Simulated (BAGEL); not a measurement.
# GeS (germanium sulfide) at RI-MP2/aug-cc-pVTZ (density fitting with qzvpp-jkfit)

What is the energy change on altering one bond length of GeS (germanium sulfide) at RI-MP2/aug-cc-pVTZ (density fitting with qzvpp-jkfit)? 

The results are computed with BAGEL 1.2.2.

12 further runs of the same task are left out: 2 that didn't finish, 10 set aside as unsound or not needed.

**1. The molecule**

The species is GeS (2 atoms), meant as a singlet with charge 0. As SMILES, `[S+]#[Ge-]`. Geometry: the measured bond length.

Bond lengths: S1–Ge2 2.012 Å.

**2. A single-point energy at RI-MP2/aug-cc-pVTZ (density fitting with qzvpp-jkfit)**

calc.json reads:

```json
{ "bagel" : [

{
  "title" : "molecule",
  "basis" : "aug-cc-pvtz.json",
  "df_basis" : "qzvpp-jkfit",
  "angstrom" : "true",
  "geometry" : [
    { "atom" : "S", "xyz" : [    0.000000,    0.000000,    0.000000 ] },
    { "atom" : "Ge", "xyz" : [    0.000000,    0.000000,    2.012086 ] }
  ]
},
{
  "title" : "hf"
},
{
  "title" : "mp2",
  "ncore" : 14
}

]}
```

The basis set aug-cc-pVTZ is read from a file made from the Basis Set Exchange's data (not shown).

On the command line:

```bash
$ BAGEL_NUM_THREADS=1 BAGEL calc.json > calc.out
```

The program printed:

```text
* using 1 threads per process

  ===============================================================
  ===============================================================

  *** Geometry ***

  { "atom" : "S", "xyz" : [      0.000000,      0.000000,      0.000000 ] },
  { "atom" : "Ge", "xyz" : [      0.000000,      0.000000,      3.802291 ] },

  Number of auxiliary basis functions:      394

  Since a DF basis is specified, we compute 2- and 3-index integrals:
    o Being stored without compression. Storage requirement is 0.037 GB

  Number of basis functions:      109
  Number of electrons      :       48

    * METHOD: MOLECULE                             0.37

  *** RHF ***

  === Nuclear Repulsion ===
   134.6556418876

      * DIIS with orbital gradients will be used.

  === RHF iteration (aug-cc-pvtz.json) ===
      0      -2472.87057425          0.01281990           0.11
      1      -2472.91957262          0.01165086           0.10
      2      -2472.98833521          0.00113022           0.10
      3      -2472.98929851          0.00037221           0.10
      4      -2472.98943225          0.00007905           0.10
      5      -2472.98943861          0.00002666           0.10
      6      -2472.98943958          0.00001332           0.10
      7      -2472.98943985          0.00000534           0.10
      8      -2472.98943988          0.00000180           0.10
      9      -2472.98943989          0.00000035           0.10
     10      -2472.98943989          0.00000011           0.10
     11      -2472.98943989          0.00000005           0.10
     12      -2472.98943989          0.00000001           0.10
     13      -2472.98943989          0.00000000           0.10
    * SCF iteration converged.

    * Permanent dipole moment:
           (    0.000000,    -0.000000,    -1.096733) a.u.

    * METHOD: HF                                   1.83

  *** RHF ***

  === Nuclear Repulsion ===
   134.6556418876

      * DIIS with orbital gradients will be used.

  === RHF iteration (aug-cc-pvtz.json) ===
      0      -2472.98943989          0.00000000           0.10
    * SCF iteration converged.

    * Permanent dipole moment:
           (    0.000000,    -0.000000,    -1.096733) a.u.

  === DF-MP2 calculation ===

    * freezing 14 orbitals
    * 3-index integral transformation done
    * assembly done

      MP2 correlation energy:   -0.3371295394      0.05

      MP2 total energy:       -2473.3265694248

    * METHOD: MP2                                  0.26

  ===============================================================
```

It took 2.6 s on 1 thread of Arm Neoverse N1, shared host; peak memory 0.13 GiB.

**3. The distorted shape at the same level**

input.json reads:

```json
{ "bagel": [

{
  "title": "molecule",
  "basis": "aug-cc-pvtz.json",
  "df_basis": "qzvpp-jkfit",
  "angstrom": true,
  "geometry": [
    { "atom": "S", "xyz": [       0.000000,       0.000000,      -1.006014 ] },
    { "atom": "Ge", "xyz": [       0.000000,       0.000000,       2.012086 ] }
  ]
},

{ "title": "hf" },

{ "title": "mp2", "ncore": 14 }

]}
```

The basis set aug-cc-pVTZ is read from a file made from the Basis Set Exchange's data (not shown).

On the command line:

```bash
$ BAGEL_NUM_THREADS=1 BAGEL input.json > input.out
```

The program printed:

```text
* using 1 threads per process

  ===============================================================
  ===============================================================

  *** Geometry ***

  { "atom" : "S", "xyz" : [      0.000000,      0.000000,     -1.901091 ] },
  { "atom" : "Ge", "xyz" : [      0.000000,      0.000000,      3.802291 ] },

  Number of auxiliary basis functions:      394

  Since a DF basis is specified, we compute 2- and 3-index integrals:
    o Being stored without compression. Storage requirement is 0.037 GB

  Number of basis functions:      109
  Number of electrons      :       48

    * METHOD: MOLECULE                             0.37

  *** RHF ***

  === Nuclear Repulsion ===
    89.7712905017

      * DIIS with orbital gradients will be used.

  === RHF iteration (aug-cc-pvtz.json) ===
      0      -2472.47142065          0.01634098           0.11
      1      -2469.39349663          0.05183518           0.10
      2      -2472.78311912          0.00343345           0.10
      3      -2472.79567518          0.00233811           0.10
      4      -2472.80062135          0.00192725           0.10
      5      -2472.80348884          0.00173838           0.10
      6      -2472.81085719          0.00062619           0.10
      7      -2472.81169526          0.00012161           0.10
      8      -2472.81166104          0.00011549           0.11
      9      -2472.81170694          0.00002170           0.10
     10      -2472.81170636          0.00001855           0.10
     11      -2472.81170779          0.00000222           0.10
     12      -2472.81170781          0.00000071           0.10
     13      -2472.81170782          0.00000021           0.10
     14      -2472.81170782          0.00000005           0.10
     15      -2472.81170782          0.00000002           0.10
     16      -2472.81170782          0.00000000           0.10
    * SCF iteration converged.

    * Permanent dipole moment:
           (   -0.000000,    -0.000000,    -2.712914) a.u.

    * METHOD: HF                                   2.17

  *** RHF ***

  === Nuclear Repulsion ===
    89.7712905017

      * DIIS with orbital gradients will be used.

  === RHF iteration (aug-cc-pvtz.json) ===
      0      -2472.81170782          0.00000000           0.10
    * SCF iteration converged.

    * Permanent dipole moment:
           (   -0.000000,    -0.000000,    -2.712913) a.u.

  === DF-MP2 calculation ===

    * freezing 14 orbitals
    * 3-index integral transformation done
    * assembly done

      MP2 correlation energy:   -0.3257736613      0.05

      MP2 total energy:       -2473.1374814767

    * METHOD: MP2                                  0.27

  ===============================================================
```

It took 3 s on 1 thread of Arm Neoverse N1, shared host; peak memory 0.13 GiB.

**4. Summary of results**

At RI-MP2/aug-cc-pVTZ (density fitting with qzvpp-jkfit), 14 core orbitals frozen:

```
                                                          quantity           value
                                         first shape: total energy  -2473.32657 Eh
         first shape: correlation energy (14 core orbitals frozen)      -337.1 mEh
                                     distorted shape: total energy  -2473.13748 Eh
     distorted shape: correlation energy (14 core orbitals frozen)      -325.8 mEh
energy change with the S1–Ge2 bond stretched from 2.012 to 3.018 Å        5.145 eV
```

**Reading.** With the S1–Ge2 bond stretched from 2.012 to 3.018 Å the energy rises by 5.15 eV (119 kcal/mol). The first shape isn't relaxed at this level, so the change isn't measured from a minimum. A restricted reference can't describe the breaking bond well at this length.
